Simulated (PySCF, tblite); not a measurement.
**C₅H₁₃PSe: geometry, infrared bands and NMR shifts**

What infrared bands and NMR shifts should C₅H₁₃PSe (`CCC[P@H](=[Se])CC`) show?

Computed with tblite 0.8.0 and PySCF 2.14.0, with density-fitted response routines of our own, on a single molecule in the gas phase. Atoms are numbered from 0 throughout.

**1. Starting geometry**

20 atoms, charge 0, multiplicity 1; geometry from: force field or distance geometry start.

Bonds of the start (Å): C0–C1 1.50, C1–C2 1.51, C2–P3 1.77, P3–Se4 2.09, P3–C5 1.79, C5–C6 1.52, C0–H7 1.10, C0–H8 1.11, C0–H9 1.14, C1–H10 1.09, C1–H11 1.13, C2–H12 1.11, C2–H13 1.11, P3–H14 1.41, C5–H15 1.10, C5–H16 1.11, C6–H17 1.10, C6–H18 1.10, C6–H19 1.11.

**2. Geometry optimisation with GFN2-xTB**

Job settings and geometry (Å):

```
{"job": {"kind": "relax", "xc": "GFN2-xTB", "basis": "xTB"}, "charge": 0, "multiplicity": 1}
C     -3.166700    -0.537100    -0.463000
C     -2.000600    -0.224500     0.432100
C     -0.854600     0.148300    -0.475000
P      0.656000     0.569500     0.338400
Se     1.033200     2.573900    -0.128700
C      2.015100    -0.204600    -0.540500
C      3.317000     0.035700     0.203000
H     -3.593200    -1.537300    -0.305800
H     -2.900800    -0.458700    -1.540200
H     -3.984700     0.238200    -0.322000
H     -2.284700     0.562300     1.136800
H     -1.748700    -1.147400     1.032100
H     -0.738200    -0.714900    -1.171000
H     -1.192700     1.043200    -1.045200
H      0.684700     0.326800     1.729700
H      1.882000    -1.289300    -0.643000
H      2.061100     0.274500    -1.540300
H      3.191500     0.996000     0.733300
H      4.176200     0.138900    -0.477100
H      3.443100    -0.782800     0.934800
```

Run with:

```bash
$ OMP_NUM_THREADS=1 python probes_run.py task.json out
```

The driver reads the jobs from task.json and runs them one after another.

Standard output:

```text
step      E/eV     max force
  0    -626.62566    2.312
  1    -626.86824    1.093
  2    -626.97362    1.076
  3    -627.05875    0.780
  4    -627.12061    0.538
  5    -627.16712    0.483
  6    -627.19457    0.403
  7    -627.21290    0.393
  8    -627.23093    0.328
  9    -627.24877    0.354
 10    -627.26547    0.297
 11    -627.28014    0.251
 12    -627.29289    0.230
 13    -627.30518    0.256
 14    -627.31497    0.218
 15    -627.32148    0.173
 16    -627.32660    0.189
 17    -627.33203    0.185
 18    -627.33817    0.219
 19    -627.34398    0.201
 20    -627.34911    0.204
 21    -627.35479    0.175
 22    -627.36164    0.213
 23    -627.36835    0.201
 24    -627.37404    0.174
 25    -627.37924    0.190
 26    -627.38497    0.169
 27    -627.39156    0.169
 28    -627.39777    0.188
 29    -627.40238    0.179
 30    -627.40590    0.155
 31    -627.40900    0.111
 32    -627.41138    0.093
 33    -627.41306    0.102
 34    -627.41456    0.122
 35    -627.41659    0.126
 36    -627.41951    0.135
 37    -627.42358    0.159
 38    -627.42893    0.169
 39    -627.43551    0.225
 40    -627.43888    0.214
 41    -627.44702    0.181
 42    -627.45456    0.206
 43    -627.46506    0.191
 44    -627.47068    0.165
 45    -627.47731    0.171
 46    -627.48236    0.139
 47    -627.48553    0.193
 48    -627.48855    0.127
 49    -627.49094    0.107
 50    -627.49356    0.103
 51    -627.49569    0.111
 52    -627.49868    0.121
 53    -627.50146    0.126
 54    -627.50387    0.122
 55    -627.50567    0.195
 56    -627.50800    0.141
 57    -627.51024    0.121
 58    -627.51287    0.089
 59    -627.51462    0.101
 60    -627.51799    0.130
 61    -627.52133    0.129
 62    -627.52458    0.134
 63    -627.52742    0.181
 64    -627.52722    0.169
 65    -627.53184    0.126
 66    -627.53389    0.112
 67    -627.53734    0.095
 68    -627.53871    0.109
 69    -627.54092    0.093
 70    -627.54209    0.074
 71    -627.54355    0.066
 72    -627.54441    0.062
 73    -627.54522    0.060
 74    -627.54583    0.067
 75    -627.54638    0.069
 76    -627.54686    0.047
 77    -627.54721    0.049
 78    -627.54742    0.037
 79    -627.54758    0.038
 80    -627.54777    0.037
 81    -627.54799    0.034
 82    -627.54821    0.035
 83    -627.54843    0.041
 84    -627.54869    0.046
 85    -627.54899    0.041
 86    -627.54928    0.035
 87    -627.54954    0.030
 88    -627.54980    0.036
 89    -627.55013    0.052
 90    -627.55052    0.054
 91    -627.55084    0.035
 92    -627.55109    0.037
 93    -627.55138    0.039
 94    -627.55181    0.053
 95    -627.55239    0.064
 96    -627.55307    0.058
 97    -627.55378    0.068
 98    -627.55455    0.068
 99    -627.55549    0.103
100    -627.55665    0.113
101    -627.55781    0.078
102    -627.55868    0.072
103    -627.55909    0.124
104    -627.56007    0.076
105    -627.56150    0.059
106    -627.56321    0.105
107    -627.56420    0.111
108    -627.56524    0.090
109    -627.56608    0.081
110    -627.56918    0.095
111    -627.57049    0.097
112    -627.57196    0.099
113    -627.57360    0.093
114    -627.57493    0.096
115    -627.57576    0.070
116    -627.57663    0.066
117    -627.57752    0.084
118    -627.57865    0.095
119    -627.57986    0.092
120    -627.58147    0.077
121    -627.58307    0.096
122    -627.58481    0.087
123    -627.58620    0.091
124    -627.58775    0.091
125    -627.58911    0.097
126    -627.59037    0.073
127    -627.59108    0.116
128    -627.59177    0.064
129    -627.59243    0.048
130    -627.59302    0.062
131    -627.59353    0.057
132    -627.59405    0.051
133    -627.59455    0.044
134    -627.59502    0.041
135    -627.59537    0.039
136    -627.59576    0.037
137    -627.59609    0.036
138    -627.59642    0.036
139    -627.59674    0.039
140    -627.59701    0.030
141    -627.59721    0.026
142    -627.59738    0.025
143    -627.59756    0.027
144    -627.59774    0.026
145    -627.59788    0.023
146    -627.59797    0.021
147    -627.59804    0.020
148    -627.59811    0.018
149    -627.59816    0.016
150    -627.59820    0.014
151    -627.59823    0.014
152    -627.59826    0.016
153    -627.59831    0.017
154    -627.59836    0.018
155    -627.59842    0.016
156    -627.59847    0.016
157    -627.59852    0.018
158    -627.59856    0.015
159    -627.59859    0.010
160    -627.59860    0.007
```

The steps of the relaxation: (not every step is listed)

| step | energy from step 0 (eV) | largest force (eV/Å) |
| --- | --- | --- |
| 0 | 0.0000 | 2.3118 |
| 1 | -0.2426 | 1.0932 |
| 2 | -0.3480 | 1.0761 |
| 3 | -0.4331 | 0.7802 |
| 4 | -0.4950 | 0.5376 |
| 5 | -0.5415 | 0.4835 |
| 6 | -0.5689 | 0.4028 |
| 7 | -0.5872 | 0.3929 |
| 8 | -0.6053 | 0.3285 |
| 22 | -0.7360 | 0.2128 |
| 36 | -0.7938 | 0.1352 |
| 50 | -0.8679 | 0.1026 |
| 64 | -0.9016 | 0.1687 |
| 78 | -0.9218 | 0.0371 |
| 92 | -0.9254 | 0.0367 |
| 106 | -0.9375 | 0.1045 |
| 120 | -0.9558 | 0.0767 |
| 134 | -0.9694 | 0.0412 |
| 148 | -0.9724 | 0.0175 |
| 155 | -0.9728 | 0.0163 |
| 156 | -0.9728 | 0.0164 |
| 157 | -0.9729 | 0.0184 |
| 158 | -0.9729 | 0.0147 |
| 159 | -0.9729 | 0.0096 |
| 160 | -0.9729 | 0.0067 |

Close pairs (by a distance rule), those that changed most:

| bond | before (Å) | after (Å) | change (Å) |
| --- | --- | --- | --- |
| C2–P3 | 1.767 | 1.838 | +0.071 |
| C0–H9 | 1.136 | 1.088 | -0.048 |
| P3–C5 | 1.794 | 1.842 | +0.048 |
| C1–H11 | 1.129 | 1.094 | -0.035 |
| C0–H8 | 1.112 | 1.088 | -0.024 |
| C2–H12 | 1.115 | 1.093 | -0.022 |
| C0–C1 | 1.503 | 1.523 | +0.020 |
| C2–H13 | 1.114 | 1.095 | -0.018 |

The next job starts from the end point, and lists it.

**3. Infrared spectrum with GFN2-xTB**

Job settings and geometry (Å):

```
{"job": {"kind": "ir", "xc": "GFN2-xTB", "basis": "xTB"}, "charge": 0, "multiplicity": 1}
C     -3.326663    -0.401185    -0.455929
C     -2.062221    -0.088338     0.332352
C     -0.817447    -0.162947    -0.547189
P      0.663791     0.322461     0.426784
Se     0.593077     2.216837     1.282437
C      2.115978    -0.007159    -0.656867
C      3.402969     0.237540     0.117325
H     -4.198693    -0.342134     0.190026
H     -3.278930    -1.403393    -0.877785
H     -3.454246     0.309584    -1.269401
H     -2.131893     0.916250     0.758165
H     -1.959373    -0.792687     1.163436
H     -0.677120    -1.168578    -0.952495
H     -0.898679     0.543663    -1.380335
H      0.757237    -0.724975     1.351926
H      2.061764    -1.032650    -1.030434
H      2.041248     0.680700    -1.505284
H      3.411612     1.253439     0.509430
H      4.270601     0.105511    -0.525088
H      3.481840    -0.451261     0.957407
```

Standard output:

```text
mode    cm-1     km/mol
  1      51.6      0.31
  2      64.6      0.18
  3      72.3      2.49
  4      94.8      0.28
  5     134.5      1.46
  6     179.0      0.64
  7     220.6      0.96
  8     234.2      0.02
  9     264.5      1.74
 10     275.2      1.08
 11     363.1      7.83
 12     478.3      7.02
 13     689.6      5.89
 14     710.1     63.67
 15     725.0     13.54
 16     757.9     55.52
 17     798.3     79.32
 18     834.4    150.53
 19     879.1     96.37
 20     942.5      2.97
 21     979.6     20.00
 22    1007.4     12.68
 23    1012.7    131.80
 24    1065.7     26.63
 25    1082.4      2.70
 26    1107.4     17.80
 27    1202.9      0.90
 28    1205.9      2.98
 29    1210.2      5.00
 30    1241.7      1.22
 31    1265.5      2.72
 32    1337.5      0.39
 33    1404.7      6.22
 34    1416.6      1.94
 35    1419.3      1.25
 36    1425.3      3.68
 37    1483.2      0.22
 38    1486.2      5.17
 39    1487.5      7.52
 40    1500.6      3.69
 41    1501.1      3.51
 42    2192.6    244.87
 43    2925.4      6.52
 44    2934.4     14.38
 45    2939.1      7.57
 46    2947.4     23.33
 47    2953.0     35.22
 48    2971.1     18.75
 49    3018.0     21.22
 50    3025.0     13.49
 51    3027.8     42.10
 52    3034.8     26.79
 53    3037.1     30.18
 54    3048.2     25.20
```

Which atoms move in the most intense modes:

| cm⁻¹ | km/mol | atoms |
| --- | --- | --- |
| 710 | 63.7 | P3 36 %, C5 33 % |
| 758 | 55.5 | C2 48 %, P3 28 % |
| 798 | 79.3 | H14 30 %, H11 19 %, H10 18 % |
| 834 | 150.5 | H14 50 %, H19 11 %, H16 10 % |
| 879 | 96.4 | H14 27 %, H9 12 %, H8 11 %, C2 11 % |
| 1013 | 131.8 | H12 25 %, H13 18 % |
| 2193 | 244.9 | H14 97 % |
| 3028 | 42.1 | H8 88 % |

**4. NMR shieldings: PBE0/pcSseg-1**

The job, as its differences from that of step 3:

```diff
@@ -1,2 +1,2 @@
-{"job": {"kind": "ir", "xc": "GFN2-xTB", "basis": "xTB"}, "charge": 0, "multiplicity": 1}
+{"job": {"kind": "nmr", "xc": "PBE0", "basis": "pcSseg-1"}, "charge": 0, "multiplicity": 1}
 C     -3.326663    -0.401185    -0.455929
```

With the program's defaults for keys left out, this is: GIAO PBE0/pcSseg-1 NMR shielding, non-relativistic, gas phase.

Standard output:

```text
coarse grid: 71784 points
cycle   1  E = -2940.2708532430  dE = -3.738e-01  |g| = 7.588e-01  |ddm| = 3.985e+00
cycle   2  E = -2940.2540942483  dE =  1.676e-02  |g| = 5.794e-01  |ddm| = 1.494e+00
cycle   3  E = -2940.3291279083  dE = -7.503e-02  |g| = 2.246e-01  |ddm| = 1.114e+00
cycle   4  E = -2940.3418050934  dE = -1.268e-02  |g| = 5.242e-02  |ddm| = 3.526e-01
cycle   5  E = -2940.3423059315  dE = -5.008e-04  |g| = 1.476e-02  |ddm| = 8.257e-02
cycle   6  E = -2940.3423748031  dE = -6.887e-05  |g| = 1.784e-03  |ddm| = 2.758e-02
cycle   7  E = -2940.3423757228  dE = -9.197e-07  |g| = 6.456e-04  |ddm| = 3.738e-03
final grid: 150880 points
cycle   8  E = -2940.3423404523  dE = -8.211e-08  |g| = 6.873e-04  |ddm| = 2.807e-03
cycle   9  E = -2940.3423404180  dE =  3.428e-08  |g| = 7.866e-04  |ddm| = 1.413e-03
cycle  10  E = -2940.3423405627  dE = -1.447e-07  |g| = 5.996e-05  |ddm| = 7.783e-04
cycle  11  E = -2940.3423405636  dE = -9.331e-10  |g| = 1.222e-05  |ddm| = 8.338e-05
converged SCF energy = -2940.3423405636

GIAO shielding tensors (ppm)
atom      isotropic    diamagn.    paramagn.     s11        s22        s33       span
  0 C      168.997     244.335     -75.338    157.187    161.635    188.169     30.983
  1 C      163.847     248.452     -84.604    154.310    165.856    171.377     17.067
  2 C      146.905     259.978    -113.073    130.199    140.693    169.823     39.624
  3 P      299.703     968.032    -668.329    197.363    282.034    419.712    222.349
  4 Se    2311.020    3002.462    -691.443   2084.554   2225.458   2623.047    538.493
  5 C      155.885     257.399    -101.515    144.282    147.751    175.621     31.339
  6 C      176.139     244.642     -68.503    168.463    173.770    186.184     17.722
  7 H       30.241      26.521       3.720     25.252     27.377     38.094     12.843
  8 H       30.687      28.613       2.074     26.046     28.882     37.133     11.088
  9 H       30.708      28.510       2.197     26.257     29.072     36.794     10.537
 10 H       29.172      31.829      -2.657     21.794     30.788     34.934     13.140
 11 H       30.572      32.235      -1.664     25.002     30.941     35.772     10.770
 12 H       30.025      35.763      -5.738     24.896     30.273     34.907     10.012
 13 H       30.390      35.190      -4.800     26.364     30.713     34.093      7.730
 14 H       25.044      31.893      -6.850     20.334     22.127     32.669     12.335
 15 H       29.894      33.773      -3.878     24.399     29.311     35.973     11.573
 16 H       30.288      32.990      -2.703     25.898     29.595     35.371      9.473
 17 H       29.470      28.439       1.031     22.873     31.725     33.811     10.937
 18 H       30.349      26.155       4.194     25.159     27.101     38.786     13.627
 19 H       31.010      28.478       2.532     26.347     28.677     38.005     11.658
```

It took 67 s on 1 thread of AMD EPYC 7R43, shared host; peak memory 0.96 GiB.

Shifts follow as δ = σ(reference) − σ, with reference shieldings (ppm) from runs at the same level and on the same kind of geometry: 1H TMS 31.72, 13C TMS 186.9, 31P H3PO4 318.4, 77Se Me2Se 1758. The references are single molecules in the gas phase, so shifts against H2O, NH3, PH3, H3PO4 or CFCl3 are not on the usual liquid scales and can be off by tens of ppm. Atoms listed in one row are averaged.

| atoms | environment | σ (ppm) | δ (ppm) |
| --- | --- | --- | --- |
| C2 | sp3 CH2 bonded to P | 146.9 | 40.0 |
| C5 | sp3 CH2 bonded to P | 155.9 | 31.0 |
| C1 | sp3 CH2 | 163.8 | 23.1 |
| C0 | methyl carbon | 169.0 | 17.9 |
| C6 | methyl carbon | 176.1 | 10.8 |
| H14 | hydrogen on a phosphorus bonded to 2 C, Se | 25.04 | 6.67 |
| H10 | hydrogen on an sp3 CH2 | 29.17 | 2.54 |
| H15 | hydrogen on an sp3 CH2 bonded to P | 29.89 | 1.82 |
| H12 | hydrogen on an sp3 CH2 bonded to P | 30.03 | 1.69 |
| H17, H18, H19 | hydrogen on a methyl carbon | 30.28 | 1.44 |
| H16 | hydrogen on an sp3 CH2 bonded to P | 30.29 | 1.43 |
| H13 | hydrogen on an sp3 CH2 bonded to P | 30.39 | 1.33 |
| H7, H8, H9 | hydrogen on a methyl carbon | 30.55 | 1.17 |
| H11 | hydrogen on an sp3 CH2 | 30.57 | 1.15 |
| P3 | phosphorus bonded to 2 C, Se, H | 299.7 | 18.7 |
| Se4 | selenium bonded to P | 2311 | -553 |

Charges from the same density, by scheme (e):

| atoms | Mulliken | IAO | Hirshfeld | ESP fit |
| --- | --- | --- | --- | --- |
| C0 | -0.25 | -0.42 | -0.11 | -0.41 |
| C1 | -0.29 | -0.25 | -0.07 | 0.34 |
| C2 | -0.44 | -0.47 | -0.10 | -0.17 |
| P3 | 0.46 | 0.88 | 0.31 | -0.20 |
| Se4 | -0.45 | -0.57 | -0.30 | -0.28 |
| C5 | -0.46 | -0.47 | -0.10 | 0.04 |
| C6 | -0.27 | -0.42 | -0.12 | -0.27 |

Mayer bond orders: C0–C1 1.07, C1–C2 1.02, C2–P3 0.92, P3–Se4 1.54, P3–C5 0.92, C5–C6 1.05.

Orbitals, density, ELF and potential are computed afterwards from the orbital file.

Frontier orbitals at PBE0/pcSseg-1, with the share of their density that lies nearest to each atom:

| orbital | energy (eV) | lies on |
| --- | --- | --- |
| HOMO | -6.04 | Se4 83 % |
| LUMO | 0.57 | H14 30 %; Se4 20 %; P3 18 % |

ELF in a plane through or near 8 of the atoms.

Values, 10 rows by 14 columns:
```
0.00 0.00 0.00 0.00 0.00 0.00 0.00 0.00 0.00 0.00 0.00 0.00 0.00 0.00
0.00 0.00 0.00 0.00 0.02 0.46 0.60 0.38 0.00 0.00 0.00 0.00 0.00 0.00
0.00 0.00 0.00 0.00 0.23 0.80 0.84 0.73 0.02 0.03 0.00 0.00 0.00 0.00
0.00 0.00 0.02 0.54 0.02 0.52 0.67 0.38 0.34 0.95 0.02 0.09 0.00 0.00
0.00 0.00 0.08 0.90 0.44 0.43 0.66 0.53 0.49 0.51 0.37 0.99 0.58 0.00
0.00 0.02 0.96 0.65 0.93 0.73 0.45 0.78 0.65 0.71 0.89 0.81 0.18 0.00
0.00 0.01 0.99 0.78 0.44 0.86 0.04 0.75 0.77 0.05 0.85 0.24 0.01 0.00
0.00 0.00 0.01 0.00 0.16 0.76 0.01 0.27 0.27 0.01 0.28 0.04 0.00 0.00
0.00 0.00 0.00 0.00 0.00 0.00 0.00 0.00 0.00 0.00 0.00 0.00 0.00 0.00
0.00 0.00 0.00 0.00 0.00 0.00 0.00 0.00 0.00 0.00 0.00 0.00 0.00 0.00
```
The map spans 13.7 Å across and 9.8 Å up, centred on the molecule. Atoms in the plane (x, y in Å): C0 (3.4, -0.2), C1 (2.0, 0.5), C2 (0.8, -0.4), P3 (-0.7, 0.6), C5 (-2.1, -0.6), C6 (-3.4, 0.0), H7 (4.2, 0.4), H18 (-4.2, -0.6).

log10 of the density (e/Å³) in the same plane.

Ten even steps from ' ' (-4.0) to '@' (1.8):
```
                    ..........                          
                ..::::------::..                        
                ::----======--::..                      
              ..----==++++++==--::......                
            ..::--==++++**++++==--::::::..              
        ..::------==++******++========--::::....        
      ..::--========++******++==++++++==------::..      
      ::--==++**++==++******++++++****++========::..    
    ..::==++******++****@@##**++**####**++****++--::    
    ::--++**##%%********%%##****############**++--::    
    ::--++**##%%######******##@@##****##@@##**++--::    
    ::--++********####**++++**##**++++**##**++==::..    
    ::--==++++++****##**====******++==++****==--::..    
    ..::------==++++**++==--++++++==--======--::..      
      ....::::--========------==----::------::..        
            ....::----::....::::::............          
                ........      ....                      
                                                        
                                                        
                                                        
```
The map spans 13.7 Å across and 9.8 Å up, centred on the molecule. Atoms in the plane (x, y in Å): C0 (3.4, -0.2), C1 (2.0, 0.5), C2 (0.8, -0.4), P3 (-0.7, 0.6), C5 (-2.1, -0.6), C6 (-3.4, 0.0), H7 (4.2, 0.4), H18 (-4.2, -0.6).

On the surface of density 0.002 e/bohr³ the electrostatic potential runs from -1.34 V near Se4 to 1.21 V near H15.

**5. Summary of results**

| quantity | value |
| --- | --- |
| strongest single infrared mode (GFN2-xTB) | 2193 cm⁻¹, 245 km/mol |
| zero-point energy (GFN2-xTB) | 105.3 kcal/mol |
| 13C shifts against TMS (PBE0/pcSseg-1) | 40.0, 31.0, 23.1, 17.9, 10.8 ppm |
| 1H shifts against TMS (PBE0/pcSseg-1, means over atoms taken as alike) | 6.67, 2.54, 1.82, 1.69, 1.44, 1.43, 1.33, 1.17, 1.15 ppm |
| 31P shifts against H3PO4 (PBE0/pcSseg-1) | 18.7 ppm |
| 77Se shifts against Me2Se (PBE0/pcSseg-1) | -553 ppm |
| surface potential, least and greatest | -1.34 V and 1.21 V |

**Reading.** Relaxing lowered the energy by 0.973 eV in 160 steps; the close pair that moved most is C2–P3, from 1.767 to 1.838 Å. All 54 modes are real, so the xTB geometry is a minimum. The strongest single mode, at 2193 cm⁻¹, moves mainly H14. GFN2-xTB is a fitted tight-binding method: band positions and strengths are rough. Its intensities can rank the bands wrongly. At PBE0/pcSseg-1: The widest tensor belongs to Se4: span 538 ppm, with a paramagnetic part of -691 ppm. Spin-orbit coupling is left out, which matters for shieldings and couplings at and beside the heavy atoms.
